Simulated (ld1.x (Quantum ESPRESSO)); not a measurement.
# Pseudopotential generation for Se: RRKJ, PBE

Task: generate the file, and judge it by its errors in other configurations, its logarithmic derivatives, its ghosts and its cutoff.

Program: ld1.x (Quantum ESPRESSO) 7.5. Reference atom: PBE, scalar-relativistic, spherical and spin-unpolarised. All values are calculated.

## Step 1: The atom and the settings

Typed settings, in words:

```
element                 : selenium (Se, Z = 34)
type                    : norm-conserving RRKJ (Kleinman–Bylander form)
frozen core             : [Ar]
valence charge          : 16
reference configuration : 3d10 4s2 4p4
partial waves           : 4s (bound): rc 1.55 bohr; 4p (bound): rc 1.45 bohr; 3d (bound): rc 0.70 bohr
local potential         : all-electron potential smoothed inside 0.55 bohr (lloc = -1)
core correction         : not asked for
```

An earlier all-electron run gives the scale for the radii.

All-electron outer shells of the reference configuration (PBE, scalar-relativistic, ld1.x):

| shell | level (eV) | outermost node (bohr) | outermost maximum (bohr) |
| --- | --- | --- | --- |
| 3s | -213.51 | 0.24 | 0.50 |
| 3p | -152.98 | 0.21 | 0.50 |
| 3d | -53.12 | – | 0.45 |
| 4s | -17.29 | 0.70 | 1.51 |
| 4p | -6.51 | 0.74 | 1.82 |

## Step 2: Generating the potential

Input file Se.in:

```
 &input
   title='Se', zed=34., rel=1, dft='PBE', iswitch=3,
   config='[Ar] 3d10 4s2 4p4',
   nld=3, rlderiv=1.70, eminld=-6.0, emaxld=5.0, deld=0.02
 /
 &inputp
   pseudotype=2, tm=.false., rho0=0.001, lloc=-1, rcloc=0.55,
   nlcc=.false.,
   file_pseudopw='Se.UPF', file_wfcaegen='ae.wfc', file_wfcncgen='nc.wfc', file_beta='beta', file_chi='chi'
 /
3
4S  1  0   2.00   0.00  1.55  1.55  0.0
4P  2  1   4.00   0.00  1.45  1.45  0.0
3D  3  2  10.00   0.00  0.70  0.70  0.0
 &test
   configts(1)='3d10 4s2 4p4'
 /
```

Command:

```
$ ld1.x < Se.in > Se.out
```

Output in Se.out (without the banner and most projector matrices):

```text
     Program LD1 v.7.5
     --------------------------- All-electron run ----------------------------

     Se
     scalar relativistic calculation

     atomic number is 34.00
     dft =PBE   lsd =0 sic =0 latt =0  beta=0.20 tr2=1.0E-14
     Exchange-correlation= PBE
                           (   1   4   3   4   0   0   0)
     mesh =1211 r(mesh) =  99.34906 a.u. xmin = -7.00 dx = 0.01250
     1 Ry =  13.60569312 eV, c = 137.03599908

     n l     nl                  e(Ry)          e(Ha)          e(eV)
     1 0     1S 1( 2.00)      -919.1109      -459.5554    -12505.1404
     2 0     2S 1( 2.00)      -118.1270       -59.0635     -1607.1992
     2 1     2P 1( 6.00)      -103.8987       -51.9494     -1413.6139
     3 0     3S 1( 2.00)       -15.6929        -7.8465      -213.5132
     3 1     3P 1( 6.00)       -11.2438        -5.6219      -152.9802
     3 2     3D 1(10.00)        -3.9046        -1.9523       -53.1252
     4 0     4S 1( 2.00)        -1.2706        -0.6353       -17.2871
     4 1     4P 1( 4.00)        -0.4786        -0.2393        -6.5114

     final scf error:  7.2E-15 reached in  37 iterations

     Etot =   -4859.930912 Ry,   -2429.965456 Ha,  -66122.728588 eV

     Ekin =    4959.210068 Ry,    2479.605034 Ha,   67473.490323 eV
     Encl =  -11716.142983 Ry,   -5858.071491 Ha, -159406.246009 eV
     Eh   =    2072.608841 Ry,    1036.304420 Ha,   28199.279851 eV
     Exc  =    -175.606838 Ry,     -87.803419 Ha,   -2389.252753 eV

     normalization and overlap integrals

     s(1S/1S) =  1.000000  <r> =   0.0441  <r2> =    0.0026  r(max) =   0.0287
     s(2S/2S) =  1.000000  <r> =   0.1959  <r2> =    0.0453  r(max) =   0.1651
     s(2P/2P) =  1.000000  <r> =   0.1711  <r2> =    0.0359  r(max) =   0.1318
     s(3S/3S) =  1.000000  <r> =   0.5740  <r2> =    0.3794  r(max) =   0.5021
     s(3P/3P) =  1.000000  <r> =   0.5896  <r2> =    0.4078  r(max) =   0.5021
     s(3D/3D) =  1.000000  <r> =   0.6306  <r2> =    0.4978  r(max) =   0.4544
     s(4S/4S) =  1.000000  <r> =   1.7954  <r2> =    3.7077  r(max) =   1.5085
     s(4P/4P) =  1.000000  <r> =   2.3024  <r2> =    6.2781  r(max) =   1.8196

     ------------------------ End of All-electron run ------------------------

     --------------------- Generating NC pseudopotential ---------------------

      Generating local potential from pseudized AE potential:
      Matching radius rcloc =   0.5500

      Local pseudo, rcloc= 0.548 Estimated cut-off energy=    80.87 Ry

      Wfc   4S  rcut= 1.566  Estimated cut-off energy=       18.35 Ry
      Using 4 Bessel functions for this wfc, rho(0) = 0.001
      This function has    0 nodes for 0 < r <    1.566

      Wfc   4P  rcut= 1.453  Estimated cut-off energy=       80.71 Ry
      This function has    0 nodes for 0 < r <    1.453

      Wfc   3D  rcut= 0.704  Estimated cut-off energy=      471.03 Ry
      This function has    0 nodes for 0 < r <    0.704

     ------------------- End of pseudopotential generation -------------------

     [... the all-electron block is printed once more ...]


     Computing logarithmic derivative in   1.69878
     Computing logarithmic derivative in   1.69878
     Computing the partial wave expansion
     R is outside the sphere for l=    0 j= 0.00
     R is outside the sphere for l=    1 j= 0.00
     R is outside the sphere for l=    2 j= 0.00

     ---------------------- Testing the pseudopotential ----------------------

     Se
     scalar relativistic calculation

     atomic number is 34.00   valence charge is 16.00
     dft =PBE   lsd =0 sic =0 latt =0  beta=0.20 tr2=1.0E-14
     mesh =1211 r(mesh) =  99.34906 xmin = -7.00 dx = 0.01250

     n l     nl             e AE (Ry)        e PS (Ry)    De AE-PS (Ry)
     3 2     3D   1(10.00)       -3.90463       -3.90471        0.00008
     1 0     4S   1( 2.00)       -1.27058       -1.27059        0.00001
     2 1     4P   1( 4.00)       -0.47858       -0.47858       -0.00000

     eps = 4.1E-15  iter = 24

     Etot =   -4859.930912 Ry,   -2429.965456 Ha,  -66122.728588 eV
     Etotps =  -259.517213 Ry,    -129.758606 Ha,   -3530.911559 eV

     Ekin =     344.622805 Ry,     172.311402 Ha,    4688.832128 eV
     Encl =    -758.267483 Ry,    -379.133741 Ha,  -10316.754674 eV
     Ehrt =     224.488270 Ry,     112.244135 Ha,    3054.318509 eV
     Ecxc =     -28.308424 Ry,     -14.154212 Ha,    -385.155724 eV
     Epseu=     -42.052381 Ry,     -21.026191 Ha,    -572.151797 eV

     ---------------------- End of pseudopotential test ----------------------
```

Run time: 2.2 s. Hardware: 1 thread of Neoverse-V2, shared host. (Generation and the later configuration tests together.)

Partial waves on a coarse radial grid (AE all-electron, PS pseudo):

| r (bohr) | 4p AE | 4p PS | 3d AE | 3d PS |
| --- | --- | --- | --- | --- |
| 0.078 | 0.1760 | 0.0025 | 0.1271 | 0.0387 |
| 0.155 | 0.1267 | 0.0098 | 0.4842 | 0.2571 |
| 0.232 | -0.0599 | 0.0219 | 0.8446 | 0.6550 |
| 0.310 | -0.2218 | 0.0394 | 1.0967 | 1.0661 |
| 0.388 | -0.3016 | 0.0620 | 1.2233 | 1.3049 |
| 0.465 | -0.3033 | 0.0896 | 1.2503 | 1.3358 |
| 0.542 | -0.2498 | 0.1222 | 1.2125 | 1.2506 |
| 0.620 | -0.1617 | 0.1602 | 1.1356 | 1.1414 |
| 0.698 | -0.0569 | 0.2029 | 1.0393 | 1.0393 |
| 0.775 | 0.0513 | 0.2490 | 0.9374 | 0.9374 |
| 0.852 | 0.1566 | 0.2983 | 0.8361 | 0.8361 |
| 0.930 | 0.2561 | 0.3505 | 0.7384 | 0.7384 |
| 1.008 | 0.3456 | 0.4036 | 0.6480 | 0.6480 |
| 1.085 | 0.4233 | 0.4557 | 0.5670 | 0.5670 |
| 1.162 | 0.4902 | 0.5058 | 0.4943 | 0.4943 |
| 1.240 | 0.5473 | 0.5533 | 0.4291 | 0.4291 |
| 1.318 | 0.5944 | 0.5959 | 0.3717 | 0.3717 |
| 1.395 | 0.6318 | 0.6319 | 0.3220 | 0.3220 |
| 1.472 | 0.6609 | 0.6609 | 0.2785 | 0.2785 |
| 1.550 | 0.6828 | 0.6828 | 0.2403 | 0.2403 |
| 1.628 | 0.6979 | 0.6979 | 0.2070 | 0.2070 |
| 1.705 | 0.7069 | 0.7069 | 0.1785 | 0.1785 |
| 1.782 | 0.7107 | 0.7107 | 0.1538 | 0.1538 |
| 1.860 | 0.7102 | 0.7102 | 0.1322 | 0.1322 |
| 1.938 | 0.7057 | 0.7057 | 0.1135 | 0.1135 |
| 2.015 | 0.6980 | 0.6980 | 0.0977 | 0.0977 |

(Part 1 of 2 ends here.)
